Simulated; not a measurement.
# One shape, several levels: KOH (SMILES [OH][K])

We compute a comparison of 6 runs (UHF/STO-3G, B2PLYP/STO-3G, PBE/STO-3G, PBE0/STO-3G, SVWN5/STO-3G, CCSD(T)/STO-3G) of KOH. 

The calculation is run with an electronic-structure code.

62 further runs of the same task are left out: 10 that didn't finish, 52 set aside as unsound or not needed.

### Step 1. Starting point

The species is KOH (3 atoms), meant as a singlet with charge 0. As SMILES, `[OH][K]`. The H3–O1 distance was set to 1.432 Å, away from the relaxed value. At this shape a bond of the SMILES string is far longer than usual.

Bond lengths: O1–K2 2.210 Å. A long bond or contact: O1–H3 1.432 Å.

### Step 2. A single-point energy at UHF/STO-3G (run 1)

Contents of molecule.yaml:

```yaml
crystal:
  periodic: [false, false, false]
  atoms:
    - {symbol: O, position_ang: [0.047692, -0.031798, 0.022496]}
    - {symbol: K, position_ang: [1.976092, -0.394198, 1.038796]}
    - {symbol: H, position_ang: [-1.201800, 0.204000, -0.635700]}
basis:
  gaussian: {orbitals: STO-3G}
magnetization: {spin_polarized: true, initial_magnetization: 0}
hamiltonian: {xc: hf}
accuracy: high
```

Run with:

```sh
dft run molecule.yaml --threads 1 --pin off --max-ram 2610MiB --events-out events.jsonl --progress --plain --runs-dir runs
```

The program printed:

```text
Warning: RAYON_NUM_THREADS=1 ignored (pool sized by the plan → 1); use --threads N
Functional definition: HF
  name "HF"
  exchange = exact_x
  correlation = 0
379 factors; integrals over basis functions are off by at most 1.7e-7 eV
mean field evaluation 1: about -18152.2963 eV, gradient 2.3e1 eV
mean field evaluation 2: about -18152.3774 eV, gradient 2.3e1 eV
mean field evaluation 4: about -18157.3998 eV, gradient 8.5e0 eV
mean field evaluation 8: about -18158.0902 eV, gradient 3.7e-1 eV
mean field evaluation 16: about -18158.0933 eV, gradient 2.6e-8 eV
mean field evaluation 32: about -18158.2055 eV, gradient 1.6e-8 eV
mean field evaluation 64: about -18159.6421 eV, gradient 8.3e-3 eV
mean field evaluation 96: about -18158.0990 eV, gradient 4.9e-1 eV
mean field evaluation 128: about -18155.9234 eV, gradient 3.4e0 eV
mean field evaluation 160: about -18159.6421 eV, gradient 1.6e-3 eV
mean field evaluation 192: about -18158.6387 eV, gradient 1.0e-1 eV
mean field evaluation 224: about -18155.7547 eV, gradient 2.0e0 eV
mean field evaluation 256: about -18159.2443 eV, gradient 2.2e0 eV
mean field evaluation 288: about -18156.6232 eV, gradient 3.6e0 eV
mean field evaluation 320: about -18159.6405 eV, gradient 3.5e-1 eV
mean field evaluation 352: about -18159.6256 eV, gradient 1.1e0 eV
mean field evaluation 384: about -18159.6419 eV, gradient 3.3e-2 eV
mean field evaluation 416: about -18158.1503 eV, gradient 1.4e0 eV
mean field evaluation 448: about -18159.6421 eV, gradient 1.3e-6 eV
mean field evaluation 480: about -18158.0933 eV, gradient 3.3e-5 eV
mean field -18159.64206995 eV, -667.3545370233 hartree, gradient 1.9e-8 eV, S^2 1.436872; 7 other end points of the search recorded, 0 dependent functions left out
reference -18159.64206995 eV, -667.3545370233 hartree; 14, 14 occupied and 5, 5 virtual orbitals, 379 factors
Total energy: -18159.64206995 eV, -667.3545370233 hartree
```

It took 1 s on 1 thread of Arm Neoverse V1, shared host.

### Step 3. A single-point energy at B2PLYP/STO-3G (run 2)

Contents of input.yaml:

```yaml
crystal:
  periodic: [false, false, false]
  atoms:
    - {symbol: O, position_ang: [0.047692, -0.031798, 0.022496]}
    - {symbol: K, position_ang: [1.976092, -0.394198, 1.038796]}
    - {symbol: H, position_ang: [-1.201800, 0.204000, -0.635700]}
basis:
  gaussian: {orbitals: STO-3G}
hamiltonian: {xc: {name: B2PLYP}}
correlation: {frozen_orbitals: {H: 0, K: 5, O: 1}}
accuracy: high
```

Run with:

```sh
dft run input.yaml --threads 1 --pin off --max-ram 2610MiB --events-out events.jsonl --progress --plain --runs-dir runs
```

The program printed, cut to the lines that bear on the results:

```text
Warning: RAYON_NUM_THREADS=1 ignored (pool sized by the plan → 1); use --threads N
Functional definition: B2PLYP
  name "B2PLYP"
[...]
379 factors; integrals over basis functions are off by at most 1.7e-7 eV
[...]
mean field -18178.99354913 eV, -668.0656907661 hartree, gradient 4.2e-8 eV, S^2 0.000000; 0 other end points of the search recorded, 0 dependent functions left out
6 core orbitals not correlated: weight in the atoms' cores, before any rotation towards them, 1.000 or more for the frozen orbitals, at most 0.000 for the correlated occupied ones
reference -18178.99356650 eV, -668.0656914044 hartree; 8, 8 occupied and 5, 5 virtual orbitals, 379 factors
second order -3.22382689 eV of doubles, -0.00000000 eV of singles
Total energy: -18179.86399976 eV, -668.0976792367 hartree
```

Run time: 1.8 s. Hardware: 1 thread of Arm Neoverse V1, shared host; peak memory 0.11 GiB.

Runs 3 to 4 aren't shown in full; the table further down has their settings and results.

### Step 4. The energy at SVWN5/STO-3G (run 5)

Contents of job.yaml:

```yaml
crystal:
  periodic: [false, false, false]
  atoms:
    - symbol: O
      position_ang: [0.047692, -0.031798, 0.022496]
    - symbol: K
      position_ang: [1.976092, -0.394198, 1.038796]
    - symbol: H
      position_ang: [-1.201800, 0.204000, -0.635700]
basis:
  gaussian:
    orbitals: STO-3G
hamiltonian:
  xc: {name: SVWN5}
accuracy: high
```

Run with:

```sh
dft run job.yaml --threads 1 --pin off --max-ram 2610MiB --events-out events.jsonl --progress --plain --runs-dir runs
```

The program printed, cut to the lines that bear on the results:

```text
Warning: RAYON_NUM_THREADS=1 ignored (pool sized by the plan → 1); use --threads N
Functional definition: SVWN5
  name "SVWN5"
[...]
379 factors; integrals over basis functions are off by at most 1.7e-7 eV
[...]
mean field -18124.14695636 eV, -666.0501156581 hartree, gradient 2.4e-8 eV, S^2 0.000000; 7 other end points of the search recorded, 0 dependent functions left out
reference -18124.14695849 eV, -666.0501157366 hartree; 14, 14 occupied and 5, 5 virtual orbitals, 379 factors
Total energy: -18124.14695849 eV, -666.0501157366 hartree
```

Wall time 16 s (1 thread of Arm Neoverse V1, shared host); peak memory 0.1 GiB.

### Step 5. A single-point energy at CCSD(T)/STO-3G (run 6)

Contents of in.yaml:

```yaml
crystal:
  periodic: [false, false, false]
  atoms:
    - {symbol: O, position_ang: [0.047692, -0.031798, 0.022496]}
    - {symbol: K, position_ang: [1.976092, -0.394198, 1.038796]}
    - {symbol: H, position_ang: [-1.201800, 0.204000, -0.635700]}
basis:
  gaussian: {orbitals: STO-3G}
correlation: {method: ccsd_t, frozen_orbitals: {H: 0, K: 5, O: 1}}
accuracy: high
scf: {omitted_lower_state_checks: [cluster_reference, increment]}
```

Run with:

```sh
dft run in.yaml --threads 1 --pin off --max-ram 2610MiB --events-out events.jsonl --progress --plain --runs-dir runs
```

The program printed:

```text
Warning: RAYON_NUM_THREADS=1 ignored (pool sized by the plan → 1); use --threads N
[... 11 lines left out ...]
6 core orbitals not correlated: weight in the atoms' cores, before any rotation towards them, 1.000 or more for the frozen orbitals, at most 0.000 for the correlated occupied ones
[... 36 lines left out ...]
Total energy: -18160.84080650 eV, -667.3985897789 hartree
Checks for a lower state left out: cluster_reference, increment
```

Wall time 0.32 s (1 thread of Arm Neoverse V1, shared host).

### Step 6. The series

```csv
run,level,frozen core orbitals,energy (Eh),wall time
1,UHF/STO-3G,–,-667.354537,1 s
2,B2PLYP/STO-3G,6,-668.097679,1.8 s
3,PBE/STO-3G,–,-668.085705,29 s
4,PBE0/STO-3G,–,-668.147197,1.7 s
5,SVWN5/STO-3G,–,-666.050116,16 s
6,CCSD(T)/STO-3G,6,-667.398590,0.32 s
```

### Step 7. Outcome

| quantity | value |
| --- | --- |
| run 6: total energy | -667.39859 Eh |
| run 6: correlation energy (6 core orbitals frozen) | -101.0 mEh |
| run 6: (T) correction | -6.39 mEh |
| run 6: T1 diagnostic | 0.032 |

What this shows: Totals of different functionals can't be ranked against each other. In run 6 the T1 diagnostic is large, so a single reference may not serve. In run 6 the log says that unrestricted orbitals would lower the reference, so the values rest on an unstable closed-shell determinant (other closed-shell runs at this shape may share the fault). In runs 1, 2, 3, 4, 5, 6 the basis is minimal, so the values are rough. Spin contamination of the reference: run 1 ⟨S²⟩ = 1.44. Where it is this large, the reference is a mixture of spin states, and values that rest on it are in doubt. All runs together took 50 s, the longest 29 s.
